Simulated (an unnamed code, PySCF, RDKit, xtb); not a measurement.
# CH4O3SW: which of the isomers drawn lies lowest?

A sample of isomers of CH4O3SW is drawn. Aim: find which of them has the lowest free energy at 298.15 K, then its properties. The sample is small against all isomers, and the most stable one of this formula need not be in it. One structure proposed beforehand is put among the starts (marked given), to see whether the search confirms or beats it.

The funnel: GFN2-xTB relaxations, single points with a density functional, relaxations at PBE0-D4/def2-SVP, harmonic vibrations (at GFN2-xTB), and a last energy at a higher level. All values are calculated.

1 further run of the same task is left out (set aside as unsound or not needed).

**1. Possible bonding patterns**

Isomers were drawn by moving bonds and hydrogen atoms under normal valences; this is a sample, not all of them. O–O, O–halogen and N–halogen bonds and N–N–N chains are not drawn. That gives 1 candidate.

| label | SMILES | spin |
| --- | --- | --- |
| c466 | C[O][W](=[O])([OH])=[S] | singlet |

Candidates are built by distance geometry, with a force field where one applies, in up to four conformers (letters a to d). 6 more come from a given structure, shaken or with two atoms exchanged.

**2. First filter: tight binding**

All 10 starts are relaxed the same way. One of them, c505 (given structure shaken), in full:

Input file start.xyz:

```xyz
10
c505
C      0.013390    -1.585448     1.454281
O     -0.037076    -0.154815     0.376686
O     -0.706223     0.058025    -1.977739
O      1.539513     1.805367    -1.722961
S     -1.153769     2.302709     0.398336
W     -0.112839     0.910659    -1.615043
H      0.855851    -1.781630     2.120789
H     -1.223641    -2.115441     1.071453
H     -0.655043    -0.739879     1.921969
H      2.150016     1.651049    -1.669999
```

The run is started by

```
xtb start.xyz --gfn 2 --opt
```

Standard output (excerpt; [...] marks lines left out):

```text
* xtb version 6.7.1
[...]
          :  # basis functions                  40          :
[...]
          :  # electrons                        38          :
[...]
          :  Hamiltonian                  GFN2-xTB          :
[...]
          :  net charge                          0          :
          :  unpaired electrons                  0          :
[...]
   *** convergence criteria satisfied after 36 iterations ***
[...]
   *** GEOMETRY OPTIMIZATION CONVERGED AFTER 35 ITERATIONS ***
[...]
   *** convergence criteria satisfied after 3 iterations ***
[...]
         ::                     SUMMARY                     ::
         :::::::::::::::::::::::::::::::::::::::::::::::::::::
         :: total energy             -22.161431354182 Eh    ::
         :: gradient norm              0.000553493683 Eh/a0 ::
         :: HOMO-LUMO gap              3.109120391167 eV    ::
         ::.................................................::
         :: SCC energy               -22.282974207665 Eh    ::
         :: -> isotropic ES           -0.006019030539 Eh    ::
         :: -> anisotropic ES         -0.001450206072 Eh    ::
         :: -> anisotropic XC          0.001454350068 Eh    ::
         :: -> dispersion             -0.007409495803 Eh    ::
         :: repulsion energy           0.121542853482 Eh    ::
         :: add. restraining           0.000000000000 Eh    ::
         :: total charge               0.000000000000 e     ::
         :::::::::::::::::::::::::::::::::::::::::::::::::::::
[...]
        19        2.0000           -0.3661195              -9.9626 (HOMO)
        20                         -0.2518614              -6.8535 (LUMO)
[...]
     #   Z          covCN         q      C6AA      α(0)
     1   6          3.654     0.049    20.039     6.427
     2   8          1.679    -0.364    20.156     6.061
     3   8          0.830    -0.524    24.337     6.613
     4   8          1.632    -0.483    22.537     6.408
     5  16          0.947    -0.415   157.364    21.218
     6  74          3.467     1.143   383.086    43.168
     7   1          0.924     0.072     2.060     2.244
     8   1          0.923     0.091     1.869     2.138
     9   1          0.923     0.086     1.914     2.164
    10   1          0.805     0.344     0.603     1.219
[...]
     #   Z sym  total        # sym  WBO       # sym  WBO       # sym  WBO
 ---------------------------------------------------------------------------
     1   6      3.931 --     7      0.968     2      0.953     9      0.947
                             8      0.927
     2   8      2.354 --     6      1.179     1      0.953
     3   8      2.362 --     6      2.091     5      0.134
     4   8      2.249 --     6      1.196    10      0.823     5      0.103
     5  16      2.421 --     6      2.066     3      0.134     4      0.103
     6  74      6.761 --     3      2.091     5      2.066     4      1.196
                             2      1.179
     7   1      0.995 --     1      0.968
     8   1      0.991 --     1      0.927
     9   1      0.992 --     1      0.947
    10   1      0.880 --     4      0.823
 ---------------------------------------------------------------------------
[...]
molecular dipole:
                 x           y           z       tot (Debye)
 q only:        1.534      -0.873       0.683
   full:        2.834      -1.428       0.327       8.109
molecular quadrupole (traceless):
[...]
          | TOTAL ENERGY              -22.161431354182 Eh   |
          | GRADIENT NORM               0.000553493683 Eh/α |
          | HOMO-LUMO GAP               3.109120391167 eV   |
           -------------------------------------------------
[...]
```

Hardware: 2 threads of Arm Neoverse V1, shared host.

**3. What the search left**

10 of the 10 relaxations converged; the search merged 5 into others by its test of bonds and energy. 5 distinct structures remain:

| label | start | SMILES after | spin | energy (kcal/mol) |
| --- | --- | --- | --- | --- |
| c466d | drawn | C[O][W](=[O])([OH])=[S] | singlet | 0.0 |
| c502 | altered | C[O][W](=[O])([OH])=[S] | singlet | 0.0 |
| c592 | altered | [CH3][O][W]([O])([O])[SH] ‡ | singlet | 9.8 |
| c144 | altered | [CH3][O][W]([O])([OH])[S] ‡ | triplet | 57.2 |
| c324 | altered | [CH3][O][W]([O])([OH])[S] ‡ | triplet | 62.6 |

‡ marks the bonded skeleton alone, with all bonds drawn single: no Lewis structure was assigned that passes a check against the bond lengths.

GFN2-xTB has no spin polarisation, so it can't rank spin states and is rough for open shells.

**4. Second filter: single points**

A choice of the minima (the low ones first, few conformers of a pattern, up to a cap) and the lowest that fell apart get a single point at r2SCAN-D4/def2-SVP on the tight-binding geometry. Some singlets are also tried as triplets at the same geometry (label ending in t). The first, c466d:

Input file input.yaml:

```yaml
crystal:
  periodic: [false, false, false]
  atoms:
    - {symbol: C, position_ang: [-0.123024, 2.566789, 1.716996]}
    - {symbol: O, position_ang: [-0.428346, 1.562867, 0.781306]}
    - {symbol: O, position_ang: [1.694524, 0.085611, -0.412000]}
    - {symbol: O, position_ang: [-1.006403, -0.268221, -1.580962]}
    - {symbol: S, position_ang: [-0.277048, -1.575224, 1.371776]}
    - {symbol: W, position_ang: [0.042719, 0.030839, -0.086672]}
    - {symbol: H, position_ang: [0.908980, 2.915668, 1.552922]}
    - {symbol: H, position_ang: [-0.216951, 2.149464, 2.731706]}
    - {symbol: H, position_ang: [-0.817777, 3.408942, 1.605863]}
    - {symbol: H, position_ang: [-1.360485, -0.523436, -2.443687]}
basis:
  gaussian:
    orbitals: def2-SVP
hamiltonian:
  xc: {name: r2SCAN}
  dispersion: d4
scf:
  lower_state_search: "off"
output:
  orbitals: {seedname: orbitals}
```

The run is started by

```
dft run input.yaml --threads 2 --pin off --max-ram 6090MiB --events-out events.jsonl --progress --plain --runs-dir runs
```

Standard output (excerpt; [...] marks lines left out):

```text
Warning: RAYON_NUM_THREADS=2 ignored (pool sized by the plan → 2); use --threads N
Functional definition: r2SCAN
  name "r2SCAN"
[...]
1331 factors; their error is unknown
[...]
mean field -19897.05335146 eV, -731.2032239592 hartree, gradient 4.2e-6 eV, S^2 0.000000; 0 other end points of the search recorded, 0 dependent functions left out
reference -19897.05337292 eV, -731.2032247476 hartree; 32, 32 occupied and 94, 94 virtual orbitals, 1331 factors
Total energy: -19897.11861155 eV, -731.2056222230 hartree
Checks for a lower state left out: stability, starts, cluster_reference, orbital_swaps, neighbouring_geometries, increment
```

It took 3.3 s on 2 threads of Arm Neoverse V1, shared host; peak memory 0.16 GiB.

Relative energies in kcal/mol, each column from its lowest structure that stays in one piece:

```
label                       SMILES     spin  GFN2-xTB  r2SCAN-D4/def2-SVP
c466d      C[O][W](=[O])([OH])=[S]  singlet       0.0                 0.0
 c502      C[O][W](=[O])([OH])=[S]  singlet       0.0                 0.1
 c592  [CH3][O][W]([O])([O])[SH] ‡  singlet       9.8                 7.7
 c144  [CH3][O][W]([O])([OH])[S] ‡  triplet      57.2                69.8
c592t  [CH3][O][W]([O])([O])[SH] ‡  triplet         –               107.7
```

‡ marks the bonded skeleton alone, with all bonds drawn single: no Lewis structure was assigned that passes a check against the bond lengths.

**5. Relaxing the best candidates**

3 candidates are relaxed at PBE0-D4/def2-SVP (chosen among the lowest in one piece). The first, c466d:

input.yaml, as its differences from that of step 4:

```diff
@@ -17,7 +17,8 @@
 hamiltonian:
-  xc: {name: r2SCAN}
+  xc: {name: PBE0}
   dispersion: d4
 scf:
-  lower_state_search: "off"
-output:
-  orbitals: {seedname: orbitals}
+  lower_state_search: off
+total_charge: 0
+relax:
+  f_tol: 0.006
```

The run is started by

```
dft run input.yaml --threads 2 --pin off --max-ram 6090MiB --events-out events.jsonl --progress --plain --runs-dir runs
```

Standard output (excerpt; [...] marks lines left out):

```text
Warning: RAYON_NUM_THREADS=2 ignored (pool sized by the plan → 2); use --threads N
[...]
Functional definition: PBE0
  name "PBE0"
[...]
1321 factors; integrals over basis functions are off by at most 3.4e-4 eV
[...]
mean field -19888.06106647 eV, -730.8727635807 hartree, gradient 5.6e-6 eV, S^2 0.000000; 0 other end points of the search recorded, 0 dependent functions left out
[...]
reference -19888.06111451 eV, -730.8727653462 hartree; 32, 32 occupied and 94, 94 virtual orbitals, 1321 factors
relax step   1: F+E_penalty+E_count = -19888.28991566 eV  Δ(F+E_penalty+E_count) = +0.000e0 eV  max|allowed force component| = 1.784e0 eV/Å  Δτ_max = 0.0000 Å  (17 SCF iters, accepted)
[...]
relax step   7: F+E_penalty+E_count = -19888.43334567 eV  Δ(F+E_penalty+E_count) = -1.170e-2 eV  max|allowed force component| = 5.185e-1 eV/Å  Δτ_max = 0.0553 Å  (22 SCF iters, accepted)
[...]
Atom 1 at    -0.158333     1.763799     0.570209 Å, force    -0.000112    -0.001600     0.000443 eV/Å
Atom 2 at     1.590993    -0.134260    -0.744109 Å, force     0.000030    -0.001032     0.000834 eV/Å
Atom 3 at    -1.261263    -0.285815    -1.450883 Å, force    -0.000441     0.000518     0.003238 eV/Å
Atom 4 at    -0.212954    -1.330332     1.503500 Å, force    -0.000348    -0.000868     0.000054 eV/Å
Atom 5 at     0.021235     0.054322    -0.116575 Å, force     0.001617     0.003870    -0.001865 eV/Å
Atom 6 at     0.889973     2.960838     1.873353 Å, force    -0.000813    -0.000519    -0.000267 eV/Å
Atom 7 at    -0.393961     1.943575     2.612271 Å, force     0.000238     0.000863     0.000060 eV/Å
Atom 8 at    -0.835104     3.377761     1.624094 Å, force     0.000131    -0.000573     0.000111 eV/Å
Atom 9 at    -1.103512    -0.543749    -2.365758 Å, force    -0.000183    -0.000804    -0.002338 eV/Å
Dipole moment:    -0.295813     0.578926    -0.209327 e Å
Checks for a lower state left out: stability, starts, cluster_reference, orbital_swaps, neighbouring_geometries, increment
```

Wall time 88 s (2 threads of Arm Neoverse V1, shared host); peak memory 0.28 GiB.

Energy change by step (eV): 0.0000, -0.0692, -0.0838, -0.0970, -0.0982, -0.1317, -0.1434, -0.1506, -0.1526, -0.1531, -0.1537, -0.1546, -0.1557, -0.1578, -0.1092, -0.1595, -0.1611, -0.1616, -0.1624, -0.1626, -0.1627, -0.1628, -0.1628, -0.1628.

After the run. Bond lengths: C1–O2 1.401 Å, O2–W6 1.851 Å, O3–W6 1.701 Å, O4–W6 1.882 Å, S5–W6 2.144 Å, C1–H7 1.101 Å, C1–H8 1.102 Å, C1–H9 1.101 Å, O4–H10 0.964 Å. Some angles: C1–O2–W6 145.2°, O2–W6–O3 109.2°, O2–W6–O4 111.3°, O2–W6–S5 107.8°, O3–W6–O4 110.3°, O3–W6–S5 107.9°, O4–W6–S5 110.2°, O2–C1–H7 110.0°, O2–C1–H8 110.5°, O2–C1–H9 108.9°.

**6. The relaxed candidates**

```
label     spin  r2SCAN-D4/def2-SVP (kcal/mol)  PBE0-D4/def2-SVP, relaxed (kcal/mol)     time                   note
c466d  singlet                            0.0                                   0.0     88 s                       
 c502  singlet                            0.1                                   0.0  1.9 min  same minimum as c466d
 c592  singlet                            7.7                                   4.9     69 s
```

c466d: Bond lengths: C1–O2 1.401 Å, O2–W6 1.851 Å, O3–W6 1.701 Å, O4–W6 1.882 Å, S5–W6 2.144 Å, C1–H7 1.101 Å, C1–H8 1.102 Å, C1–H9 1.101 Å, O4–H10 0.964 Å. Some angles: C1–O2–W6 145.2°, O2–W6–O3 109.2°, O2–W6–O4 111.3°, O2–W6–S5 107.8°, O3–W6–O4 110.3°, O3–W6–S5 107.9°, O4–W6–S5 110.2°, O2–C1–H7 110.0°, O2–C1–H8 110.5°, O2–C1–H9 108.9°.

c502: Bond lengths: C1–O2 1.401 Å, O2–W6 1.851 Å, O3–W6 1.701 Å, O4–W6 1.882 Å, S5–W6 2.144 Å, C1–H7 1.101 Å, C1–H8 1.102 Å, C1–H9 1.101 Å, O4–H10 0.964 Å. Some angles: C1–O2–W6 145.3°, O2–W6–O3 109.2°, O2–W6–O4 111.3°, O2–W6–S5 107.8°, O3–W6–O4 110.3°, O3–W6–S5 107.9°, O4–W6–S5 110.1°, O2–C1–H7 108.9°, O2–C1–H8 110.5°, O2–C1–H9 110.0°.

c592: Bond lengths: C1–O2 1.398 Å, O2–W6 1.855 Å, O3–W6 1.703 Å, O4–W6 1.705 Å, S5–W6 2.357 Å, C1–H7 1.101 Å, C1–H8 1.102 Å, C1–H9 1.102 Å, S5–H10 1.354 Å. Some angles: C1–O2–W6 150.3°, O2–W6–O3 110.6°, O2–W6–O4 109.9°, O2–W6–S5 112.5°, O3–W6–O4 108.5°, O3–W6–S5 106.2°, O4–W6–S5 109.0°, O2–C1–H7 108.8°, O2–C1–H8 110.8°, O2–C1–H9 110.3°.

**7. Harmonic analysis of the finalists**

The lowest few go on as finalists. In this search the thermal terms come from GFN2-xTB at its own nearest minimum. The first, c466d:

Input file start.xyz:

```xyz
10
c466d
C     -0.120884     2.547160     1.731147
O     -0.158333     1.763799     0.570209
O      1.590993    -0.134260    -0.744109
O     -1.261263    -0.285815    -1.450883
S     -0.212954    -1.330332     1.503500
W      0.021235     0.054322    -0.116575
H      0.889973     2.960838     1.873353
H     -0.393961     1.943575     2.612271
H     -0.835104     3.377761     1.624094
H     -1.103512    -0.543749    -2.365758
```

The run is started by

```
xtb start.xyz --gfn 2 --ohess tight
```

Standard output (excerpt; [...] marks lines left out):

```text
* xtb version 6.7.1
[...]
          :  # basis functions                  40          :
[...]
          :  # electrons                        38          :
[...]
          :  Hamiltonian                  GFN2-xTB          :
[...]
          :  net charge                          0          :
          :  unpaired electrons                  0          :
[...]
   *** convergence criteria satisfied after 24 iterations ***
[...]
   *** GEOMETRY OPTIMIZATION CONVERGED AFTER 17 ITERATIONS ***
[...]
   *** convergence criteria satisfied after 3 iterations ***
[...]
         ::                     SUMMARY                     ::
         :::::::::::::::::::::::::::::::::::::::::::::::::::::
         :: total energy             -22.161438780654 Eh    ::
         :: gradient norm              0.000227829234 Eh/a0 ::
         :: HOMO-LUMO gap              3.137009855695 eV    ::
         ::.................................................::
         :: SCC energy               -22.283224505348 Eh    ::
         :: -> isotropic ES           -0.006174944392 Eh    ::
         :: -> anisotropic ES         -0.001186761856 Eh    ::
         :: -> anisotropic XC          0.001430560410 Eh    ::
         :: -> dispersion             -0.007372726394 Eh    ::
         :: repulsion energy           0.121785724694 Eh    ::
         :: add. restraining           0.000000000000 Eh    ::
         :: total charge              -0.000000000000 e     ::
         :::::::::::::::::::::::::::::::::::::::::::::::::::::
[...]
        19        2.0000           -0.3660400              -9.9605 (HOMO)
        20                         -0.2507571              -6.8234 (LUMO)
[...]
molecular dipole:
                 x           y           z       tot (Debye)
 q only:       -1.053       1.573      -0.461
   full:       -1.464       2.438      -1.551       8.235
molecular quadrupole (traceless):
[...]
          | TOTAL ENERGY              -22.161438780668 Eh   |
          | TOTAL ENTHALPY            -22.096301102914 Eh   |
          | TOTAL FREE ENERGY         -22.144103173929 Eh   |
          | GRADIENT NORM               0.000227683560 Eh/α |
[...]
```

**8. Thermal terms of the finalists**

As xtb prints them, at 298.15 K, with its own treatment of low modes:

| label | SMILES | spin | lowest mode (cm⁻¹) | zero-point (kcal/mol) | G − E (kcal/mol) |
| --- | --- | --- | --- | --- | --- |
| c466d | C[O][W](=[O])([OH])=[S] | singlet | 31 | 34.1 | 10.9 |
| c592 | [CH3][O][W]([O])([O])[SH] ‡ | singlet | 43 | 32.8 | 9.6 |

‡ marks the bonded skeleton alone, with all bonds drawn single: no Lewis structure was assigned that passes a check against the bond lengths.

**9. Last filter: a higher level**

Each finalist gets a single point at CCSD(T)/def2-SVP + MP2/def2-TZVPP - MP2/def2-SVP.

c466d, CCSD(T)/def2-SVP:

Input file input.yaml:

```yaml
crystal:
  periodic: [false, false, false]
  atoms:
    - symbol: C
      position_ang: [-0.120884, 2.547160, 1.731147]
    - symbol: O
      position_ang: [-0.158333, 1.763799, 0.570209]
    - symbol: O
      position_ang: [1.590993, -0.134260, -0.744109]
    - symbol: O
      position_ang: [-1.261263, -0.285815, -1.450883]
    - symbol: S
      position_ang: [-0.212954, -1.330332, 1.503500]
    - symbol: W
      position_ang: [0.021235, 0.054322, -0.116575]
    - symbol: H
      position_ang: [0.889973, 2.960838, 1.873353]
    - symbol: H
      position_ang: [-0.393961, 1.943575, 2.612271]
    - symbol: H
      position_ang: [-0.835104, 3.377761, 1.624094]
    - symbol: H
      position_ang: [-1.103512, -0.543749, -2.365758]
basis:
  gaussian:
    orbitals: def2-SVP
correlation:
  method: ccsd_t
  frozen_orbitals: {W: 0, H: 0, C: 1, O: 1, S: 5}
```

The run is started by

```
dft run input.yaml --threads 2 --pin off --max-ram 6090MiB --events-out events.jsonl --progress --plain --runs-dir runs
```

Standard output (excerpt; [...] marks lines left out):

```text
Warning: RAYON_NUM_THREADS=2 ignored (pool sized by the plan → 2); use --threads N
Functional definition: HF
  name "HF"
[...]
1212 factors; integrals over basis functions are off by at most 1.6e-3 eV
[...]
mean field -19823.02150659 eV, -728.4826038407 hartree, gradient 2.1e-6 eV, S^2 0.000000; 0 other end points of the search recorded, 0 dependent functions left out
9 core orbitals not correlated: weight in the atoms' cores, before any rotation towards them, 1.000 or more for the frozen orbitals, at most 0.000 for the correlated occupied ones
reference -19823.02150659 eV, -728.4826038407 hartree; 23, 23 occupied and 94, 94 virtual orbitals, 1212 factors
second order -33.37009612 eV of doubles, -0.00000000 eV of singles
cycle   1  -30.42318381 eV  change     2.9e0 eV  update   3.0e-1
[...]
cycle  13  -32.44780937 eV  change   -4.9e-5 eV  update   7.8e-6
perturbative correction -1.52938888 eV, -0.0562040046 hartree
Total energy: -19856.99870484 eV, -729.7312428458 hartree
```

Run time: 45 s. Hardware: 2 threads of Arm Neoverse V1, shared host; peak memory 0.92 GiB.

**10. c466d at MP2/def2-TZVPP**

Input file input.yaml:

```yaml
crystal:
  periodic: [false, false, false]
  atoms:
    - {symbol: C, position_ang: [-0.120884, 2.547160, 1.731147]}
    - {symbol: O, position_ang: [-0.158333, 1.763799, 0.570209]}
    - {symbol: O, position_ang: [1.590993, -0.134260, -0.744109]}
    - {symbol: O, position_ang: [-1.261263, -0.285815, -1.450883]}
    - {symbol: S, position_ang: [-0.212954, -1.330332, 1.503500]}
    - {symbol: W, position_ang: [0.021235, 0.054322, -0.116575]}
    - {symbol: H, position_ang: [0.889973, 2.960838, 1.873353]}
    - {symbol: H, position_ang: [-0.393961, 1.943575, 2.612271]}
    - {symbol: H, position_ang: [-0.835104, 3.377761, 1.624094]}
    - {symbol: H, position_ang: [-1.103512, -0.543749, -2.365758]}
basis:
  gaussian: {orbitals: def2-TZVPP}
correlation: {method: mp2, frozen_orbitals: {W: 0, H: 0, C: 1, O: 1, S: 5}}
```

The run is started by

```
dft run input.yaml --threads 2 --pin off --max-ram 6090MiB --events-out events.jsonl --progress --plain --runs-dir runs
```

Standard output:

```text
Warning: RAYON_NUM_THREADS=2 ignored (pool sized by the plan → 2); use --threads N
Functional definition: HF
  name "HF"
  exchange = exact_x
  correlation = 0
1742 factors; integrals over basis functions are off by at most 1.1e-3 eV
mean field evaluation 1: about -19825.7101 eV, gradient 7.5e1 eV
mean field evaluation 2: about -19826.1046 eV, gradient 7.6e1 eV
mean field evaluation 4: about -19836.3979 eV, gradient 1.2e1 eV
mean field evaluation 8: about -19836.7226 eV, gradient 1.3e0 eV
mean field evaluation 16: about -19836.7273 eV, gradient 1.4e-6 eV
mean field -19836.72725430 eV, -728.9862807787 hartree, gradient 1.5e-6 eV, S^2 0.000000; 0 other end points of the search recorded, 0 dependent functions left out
9 core orbitals not correlated: weight in the atoms' cores, before any rotation towards them, 1.000 or more for the frozen orbitals, at most 0.000 for the correlated occupied ones
reference -19836.72725430 eV, -728.9862807787 hartree; 23, 23 occupied and 246, 246 virtual orbitals, 1742 factors
second order -43.00563958 eV of doubles, -0.00000000 eV of singles
Total energy: -19879.73289387 eV, -730.5667088829 hartree
```

Run time: 11 s. Hardware: 2 threads of Arm Neoverse V1, shared host; peak memory 0.77 GiB.

(Continued in part 2 of 2.)
